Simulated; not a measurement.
# Mg2Co (P-4m2): convergence with wavefunction cutoff

Aim: find how far wavefunction cutoff must go before the results for Mg2Co settle, at PBE. This setting moves, with any that are tied to it; all else stays.

Program: an electronic-structure code. These are calculated values, not measurements. Logs are shortened: lines on timing, memory, paths and dates and some standing lists are left out, and cuts for length are marked.

### Step 1. The structure

The structure is tetragonal, space group P-4m2 (No. 115). The conventional cell has a = 3.156 Å, b = 3.156 Å, c = 4.679 Å, α = 90.00°, β = 90.00°, γ = 90.00°. Around Mg (site symmetry 2mm) lie 2 Co at 2.04 Å. Around Co (site symmetry -4m2) lie 4 Mg at 2.04 Å.

The cell was built by a generator and needn't be a form met in nature.

### Step 2. With wavefunction cutoff 400 eV

input.yaml

```yaml
crystal:
  lattice:
    - [3.15568496, 0.0, 0.0]
    - [0.0, 3.15568496, 0.0]
    - [0.0, 0.0, 4.67917876]
  atoms:
    - { symbol: Mg, position: [0.5, 0.0, 0.777762] }
    - { symbol: Mg, position: [0.0, 0.5, 0.222238] }
    - { symbol: Co, position: [0.0, 0.0, 0.5], spin: 2.0 }
hamiltonian:
  xc: pbe
  pseudopotentials: { kind: nc, accuracy: stringent }
magnetization:
  spin_polarized: true
kpoints:
  mp_grid: { grid: [7, 7, 5] }
scf:
  occupations: { method: methfessel_paxton, width: 0.1 }
output:
  forces: true
  stress: true
  eigenvalues: true
basis:
  ecutwfc: "400 eV"
```

Potentials or basis: PseudoDojo stringent (PBE files).

The run is started by

```console
$ dft run input.yaml --threads 2 --pin off --max-ram 5632MiB --backend cpu --events-out ev --progress --plain --runs-dir out
```

Run time: 5.1 s. Hardware: 2 threads of Arm Neoverse V2, shared host; peak memory 0.27 GiB.

What came out:

```
Free energy            : -7139.0805 eV
Pressure               : 34.4 GPa
Largest force          : 6.396 eV/Å
Band gap on the k mesh : none (metal or under the smearing width)
Net moment             : 0.09 μB per cell
Absolute moment        : 0.11 μB per cell
Site moments           : Mg -0.00; Co +0.09 μB
```

### Step 3. With wavefunction cutoff 500 eV

input.yaml, as its differences from that of step 2:

```diff
@@ -23,2 +23,2 @@
 basis:
-  ecutwfc: "400 eV"
+  ecutwfc: "500 eV"
```

Potentials or basis: PseudoDojo stringent (PBE files).

The run is started by

```console
$ dft run input.yaml --threads 2 --pin off --max-ram 5632MiB --backend cpu --events-out ev --progress --plain --runs-dir out
```

Run time: 6.2 s. Hardware: 2 threads of Arm Neoverse V2, shared host; peak memory 0.3 GiB.

What came out:

* Free energy: -7281.3722 eV
* Pressure: 24.0 GPa
* Largest force: 4.258 eV/Å
* Band gap on the k mesh: none (metal or under the smearing width)
* Net moment: 0.00 μB per cell
* Absolute moment: 0.00 μB per cell

### Step 4. With wavefunction cutoff 600 eV

input.yaml, as its differences from that of step 3:

```diff
@@ -23,2 +23,2 @@
 basis:
-  ecutwfc: "500 eV"
+  ecutwfc: "600 eV"
```

The run is started by

```console
$ dft run input.yaml --threads 2 --pin off --max-ram 5632MiB --backend cpu --events-out ev --progress --plain --runs-dir out
```

It took 12 s on 2 threads of Arm Neoverse V2, shared host; peak memory 0.32 GiB.

Results:

```
Free energy            : -7354.6408 eV
Pressure               : 30.7 GPa
Largest force          : 3.858 eV/Å
Band gap on the k mesh : none (metal or under the smearing width)
Net moment             : 0.00 μB per cell
Absolute moment        : 0.00 μB per cell
```

### Step 5. With wavefunction cutoff 700 eV

input.yaml, as its differences from that of step 4:

```diff
@@ -23,2 +23,2 @@
 basis:
-  ecutwfc: "600 eV"
+  ecutwfc: "700 eV"
```

The run is started by

```console
$ dft run input.yaml --threads 2 --pin off --max-ram 5632MiB --backend cpu --events-out ev --progress --plain --runs-dir out
```

Wall time 14 s (2 threads of Arm Neoverse V2, shared host); peak memory 0.36 GiB.

Results:

```yaml
Free_energy: -7391.2214 eV
Pressure: 32.9 GPa
Largest_force: 4.748 eV/Å
Band_gap_on_the_k_mesh: none (metal or under the smearing width)
Net_moment: 0.00 μB per cell
Absolute_moment: 0.00 μB per cell
```

### Step 6. With wavefunction cutoff 850 eV

input.yaml, as its differences from that of step 5:

```diff
@@ -23,2 +23,2 @@
 basis:
-  ecutwfc: "700 eV"
+  ecutwfc: "850 eV"
```

Potentials or basis: PseudoDojo stringent (PBE files).

The run is started by

```console
$ dft run input.yaml --threads 2 --pin off --max-ram 5632MiB --backend cpu --events-out ev --progress --plain --runs-dir out
```

Wall time 13 s (2 threads of Arm Neoverse V2, shared host); peak memory 0.4 GiB.

It converged, with:

```
Free energy            : -7412.2063 eV
Pressure               : 32.2 GPa
Largest force          : 4.445 eV/Å
Band gap on the k mesh : none (metal or under the smearing width)
Net moment             : 0.00 μB per cell
Absolute moment        : 0.00 μB per cell
```

### Step 7. With wavefunction cutoff 1000 eV

input.yaml, as its differences from that of step 6:

```diff
@@ -23,2 +23,2 @@
 basis:
-  ecutwfc: "850 eV"
+  ecutwfc: "1000 eV"
```

The run is started by

```console
$ dft run input.yaml --threads 2 --pin off --max-ram 5632MiB --backend cpu --events-out ev --progress --plain --runs-dir out
```

Run time: 20 s. Hardware: 2 threads of Arm Neoverse V2, shared host; peak memory 0.46 GiB.

The run converged. Its results:

| Property | Result |
| --- | --- |
| Free energy | -7417.4463 eV |
| Pressure | 32.9 GPa |
| Largest force | 4.506 eV/Å |
| Band gap on the k mesh | none (metal or under the smearing width) |
| Net moment | 0.00 μB per cell |
| Absolute moment | 0.00 μB per cell |

### Step 8. With wavefunction cutoff 1200 eV

input.yaml, as its differences from that of step 7:

```diff
@@ -23,2 +23,2 @@
 basis:
-  ecutwfc: "1000 eV"
+  ecutwfc: "1200 eV"
```

The run is started by

```console
$ dft run input.yaml --threads 2 --pin off --max-ram 5632MiB --backend cpu --events-out ev --progress --plain --runs-dir out
```

It took 19 s on 2 threads of Arm Neoverse V2, shared host; peak memory 0.46 GiB.

The run converged. Its results:

```yaml
Free_energy: -7418.5542 eV
Pressure: 33.2 GPa
Largest_force: 4.539 eV/Å
Band_gap_on_the_k_mesh: none (metal or under the smearing width)
Net_moment: 0.00 μB per cell
Absolute_moment: 0.00 μB per cell
```

### Step 9. With wavefunction cutoff 1400 eV

input.yaml, as its differences from that of step 8:

```diff
@@ -23,2 +23,2 @@
 basis:
-  ecutwfc: "1200 eV"
+  ecutwfc: "1400 eV"
```

Potentials or basis: PseudoDojo stringent (PBE files).

The run is started by

```console
$ dft run input.yaml --threads 2 --pin off --max-ram 5632MiB --backend cpu --events-out ev --progress --plain --runs-dir out
```

It took 24 s on 2 threads of Arm Neoverse V2, shared host; peak memory 0.53 GiB.

Results (log left out):

```yaml
Free_energy: -7418.6162 eV
Pressure: 33.2 GPa
Largest_force: 4.542 eV/Å
Band_gap_on_the_k_mesh: none (metal or under the smearing width)
Net_moment: 0.00 μB per cell
Absolute_moment: 0.00 μB per cell
```

### Step 10. With wavefunction cutoff 1700 eV

input.yaml, as its differences from that of step 9:

```diff
@@ -23,2 +23,2 @@
 basis:
-  ecutwfc: "1400 eV"
+  ecutwfc: "1700 eV"
```

Potentials or basis: PseudoDojo stringent (PBE files).

The run is started by

```console
$ dft run input.yaml --threads 2 --pin off --max-ram 5632MiB --backend cpu --events-out ev --progress --plain --runs-dir out
```

What it wrote:

```text
Warning: RAYON_NUM_THREADS=2 ignored (pool sized by the plan → 2); use --threads N
Engine: dft, aarch64-unknown-linux-gnu
Pseudopotentials: kind: nc
Pseudopotential: Mg, nc, valence charge 10, recommended cutoff 1142.878222 eV (normal), Mg.nc.paw (PseudoDojo's, or run here from an input of PseudoDojo's; its table is named by hamiltonian.pseudopotentials.accuracy)
Pseudopotential: Co, nc, valence charge 17, recommended cutoff 1414.992085 eV (normal), Co.nc.paw (PseudoDojo's, or run here from an input of PseudoDojo's; its table is named by hamiltonian.pseudopotentials.accuracy)
Functional definition: PBE
  parameter kappa = 0.804
  parameter beta = 0.06672455060314922
  exchange = pbe_x(kappa = kappa, mu = beta*pi^2/3)
  correlation = pbe_c(beta = beta)
Crystal: 3 atoms, lattice volume = 46.597 Å³
Basis set: ecut = 1700 eV, 7419 PW (Γ), exchange–correlation on 90×90×128 points (8 copies of the dense FFT grid, shifted against one another)
Bands: 24, of which v1, the nominal top of the filled ones, is band 19 counted from 1 (18 counted from 0)
Symmetry: 8 space group operations
Space group: P-4m2 (ITA 115), of the structure as read, at distance tolerance 3.6e-5 Å
Magnetic group: BNS 115.283 (UNI 943), of the structure as read, at distance tolerance 3.6e-5 Å
k-points: 30 of 245 (time reversal used)
Non-local potential: Mg, projectors of the file, l = 0: 2, l = 1: 2
Non-local potential: Co, projectors of the file, l = 0: 2, l = 1: 2, l = 2: 2
Initial density: superposition of atomic densities (chi_scale 0.1, normalization cell, long waves kept (reshape's long-wave potential 0.00 eV rms))
Starting moments: Σ|m| = 2 μB on 1 of 3 sites
Initial wavefunctions: pseudopotential atomic-orbital guess
Functional: x = pbe(κ = 0.804, μ = 0.2195149727645171), c = pbe(β = 0.06672455060314922)
SCF iter   1: F=—  HF=-7421.128584 eV  |F-HF|=—  |Δ(HF+E_count)|=         —  Δρ=1.84e-1 (↑4.29e-2 ↓1.84e-1)  dr2=2.04e1  dr2_m=4.09e0  M=0.250 μB ∫|m|=0.349 μB  β_m=0.30  ethr=3.10e-3  ⟨swp⟩=6.0  Hψ=6883  notcnv=0
preconditioner: auto → Kerker (q_TF=auto, 2.625 Å⁻¹)  [metal: Δε(μ)=0.005 eV  Ē_g=8.186 eV  σ=0.100 eV  W_gap=0.04  n_scr=14 (ndim 8)  ℏωp=19.6 eV  f_vac=0.000  D(μ)=1.30/eV (n_scr^D=6)]
spin=Collinear: Kerker preconditioning applied to the charge; magnetization (m = ρ↑ − ρ↓) channel mixes plain (no charge-response kernel on spin).
SCF iter   2: F=—  HF=-7419.016786 eV  |F-HF|=—  |Δ(HF+E_count)|=    2.11e0  S|Δr|=    0.00e0  Δρ=8.23e-2 (↑8.23e-2 ↓4.37e-2)  dr2=1.74e0  dr2_m=1.22e0  M=0.461 μB ∫|m|=0.729 μB  β_m=0.30  ethr=3.10e-3  ⟨swp⟩=3.0  Hψ=3865  notcnv=0  defer=76
SCF iter   3: F=—  HF=-7418.861808 eV  |F-HF|=—  |Δ(HF+E_count)|=   1.55e-1  S|Δr|=    0.00e0  Δρ=4.95e-2 (↑4.95e-2 ↓4.82e-2)  dr2=1.47e0  dr2_m=8.19e-1  M=0.384 μB ∫|m|=0.578 μB  β_m=0.30  ethr=3.10e-3  ⟨swp⟩=1.9  Hψ=2073  notcnv=0  defer=72
[... 17 lines left out ...]
WARN: the starting moments were not kept: the SCF closed with an absolute magnetisation of 4.0e-6 μB, where they sum to 2 μB in size (1 site). That is at most 0.1 of that sum. Measured as dr2_m measures the in/out step, that magnetisation stands 8.8e-12 eV from none, at or under the dr2_threshold of 1.0e-7 eV: it is no larger than a step whose dr2_m would equal this threshold. The system may hold no moment; this SCF shows only that its start led to no more than that. To try another start: raise the starting moments (crystal.atoms[].spin, magnetization.per_species, magnetization.initial_magnetization, or on a non-collinear deck that types none of these the spinor_matrix: blocks that start its atoms; where the total moment is fixed, keep their sum and leave initial_magnetization as it is; typed ones take the place of any that the run laid by itself, positive ones on a crystal's lanthanoids without a Hubbard term where scf.initial_density.shell_occupations: [] is typed) or, if the notice of its spin-set hold's release reads "site moments contracting" or "site moments show no strong build", lengthen the hold (scf.mixing.spin_hold: { on: { confirm: 4 } }). Each may lead to a state that holds a moment. A second SCF, from the converged charge density, with the starting moments and any scf.initial_density.shell_occupations laid on it anew, would have followed, and was not run: the deck does not ask for one (magnetization.retry_lost_moments is false, the default). To let it run, set magnetization.retry_lost_moments: true and run the deck again, where that key's refused combinations let it; where memory then withholds it, that run's warning says so.
SCF 1 converged in 18 iterations: F = -7418.617504 eV  dr2 = 2.25e-10
this state was not tested for a lower state beside it, because cold or Methfessel-Paxton smearing, or corrected tetrahedra, fill the levels in a way that the test cannot read (fill_not_monotonic; see scf.lower_state_search)
SCF converged after 18 iterations
Magnetization: 0.0000 μB (18.5000 up, 18.5000 down)
Absolute magnetization: 0.0000 μB (∫|ρ↑−ρ↓|)
Spin contamination: 0.0000 ħ² per cell (⟨S²⟩ above its minimum at these occupations)
Per-site moments (μB) at R_I (Å): [(-8.064639647579224e-8, 0.843237370679995), (-8.06463963949569e-8, 0.843237370679995), (1.8513609874799236e-6, 0.843237370679995)]
Free energy (F): -7418.617504 eV
Harris-Foulkes:  -7418.617504 eV  (|F-HF|=2.03e-10)
Internal energy: -7418.618450 eV  (E = F + TS)
E sigma→0 (E₀):  -7418.617740 eV
Entropy (-TS):   0.000945 eV (0.315 meV/atom)
Fermi energy:    9.814800 eV
--- Per-component energies (eV) ---
  E_band       = -996.409135
  E_kinetic    = 3787.640786
  E_local      = -7664.315672  (includes V_loc(G=0)·N_el)
  E_nonlocal   = -1538.237821
  E_hartree    = 2782.522214
  E_xc         = -1206.165770
  E_vxc        = -1146.541913  (∫ρ·V_xc dr)
  E_ewald      = -3580.062185
  E_smearing   = 0.000945  (= −TS)
  E_closure    = 0.000000  (closes the sum)
  Σ components = -7418.617504   (vs F -7418.617504, Δ=0.00e0)
--- Forces (eV/Å), atoms counted from 1 ---
  atom   1  Mg     0.00000000     0.00000000     4.54192862
  atom   2  Mg     0.00000000     0.00000000    -4.54192862
  atom   3  Co     0.00000000     0.00000000     0.00000000
  max |Σ_I F_I| component: 8.88e-16 eV/Å
--- Stress (GPa, compression-positive) ---
       27.909702       0.000000      -0.000000
        0.000000      27.909702       0.000000
       -0.000000       0.000000      43.710709
  P = ⅓ Tr σ = 33.1767 GPa (331.767 kbar)
--- Band table (eV; the first three rows and the last of 60) ---
  k-point 0 ↑: bands = ["-83.8030", "-65.4990", "-65.4978", "-47.2492", "-47.1570", "-47.1570", "-32.3645", "-32.3416", "-32.3416", "-32.3297", "-32.2799", "-32.2799", "2.3883", "7.1990", "8.1962", "9.1033", "9.1033", "9.4711", "9.6479", "10.7414", "16.4606", "16.4606", "17.2510", "21.0345"]
  k-point 1 ↑: bands = ["-83.8030", "-65.5004", "-65.4965", "-47.2492", "-47.1570", "-47.1570", "-32.3617", "-32.3419", "-32.3419", "-32.3327", "-32.2797", "-32.2797", "2.6729", "6.4212", "8.2067", "8.6442", "9.0916", "9.0916", "9.6488", "12.7886", "16.7356", "16.7356", "17.2611", "20.5936"]
  k-point 2 ↑: bands = ["-83.8030", "-65.5015", "-65.4954", "-47.2492", "-47.1570", "-47.1570", "-32.3552", "-32.3422", "-32.3422", "-32.3394", "-32.2794", "-32.2794", "3.5090", "4.8495", "8.2263", "8.4335", "9.0728", "9.0728", "9.6502", "15.7454", "17.3202", "17.4776", "17.4776", "19.0686"]
  k-point 29 ↓: bands = ["-83.8012", "-65.4975", "-65.4972", "-47.2564", "-47.1649", "-47.1649", "-32.3624", "-32.3524", "-32.3391", "-32.3383", "-32.3036", "-32.2907", "7.5193", "8.0706", "8.3604", "8.6374", "9.5663", "9.9132", "10.5578", "11.1057", "11.6593", "13.0133", "13.9582", "14.6291"]
```

Wall time 34 s (2 threads of Arm Neoverse V2, shared host); peak memory 0.64 GiB.

Results:

- Free energy: -7418.6175 eV
- Pressure: 33.2 GPa
- Largest force: 4.542 eV/Å
- Band gap on the k mesh: none (metal or under the smearing width)
- Net moment: 0.00 μB per cell
- Absolute moment: 0.00 μB per cell

### Step 11. The series at a glance

```tsv
wavefunction cutoff	energy less the tightest run, at zero smearing (meV/atom)	pressure (GPa)	largest force (eV/Å)	absolute moment (μB)	SCF cycles	CPU time (s)	peak memory (GiB)
400 eV	93179.09	34.37	6.396	0.11	16	9.9	0.27
500 eV	45748.57	23.98	4.258	0.00	17	12	0.3
600 eV	21325.62	30.70	3.858	0.00	20	23	0.32
700 eV	9132.08	32.85	4.748	0.00	19	27	0.36
850 eV	2137.08	32.22	4.445	0.00	15	25	0.4
1000 eV	390.41	32.90	4.506	0.00	15	38	0.46
1200 eV	21.09	33.15	4.539	0.00	18	37	0.46
1400 eV	0.43	33.18	4.542	0.00	18	47	0.53
1700 eV	0.00	33.18	4.542	0.00	18	67	0.64
```

Against the tightest run, the energy stays within 1 meV/atom from 1400 eV on; the pressure stays within 0.1 GPa from 1200 eV on; the largest force stays within 0.005 eV/Å from 1200 eV on; the absolute moment stays within 0.02 μB from 500 eV on. The tightest run that finished is the yardstick and may itself not be fully converged.

Caveats: the starting moments collapsed, and a magnetic state may lie lower; the pressure on the cell as given is tens of GPa; forces of over 1 eV/Å show positions far from the minimum, so gaps and moduli don't describe the material at rest; the starting moments weren't kept.
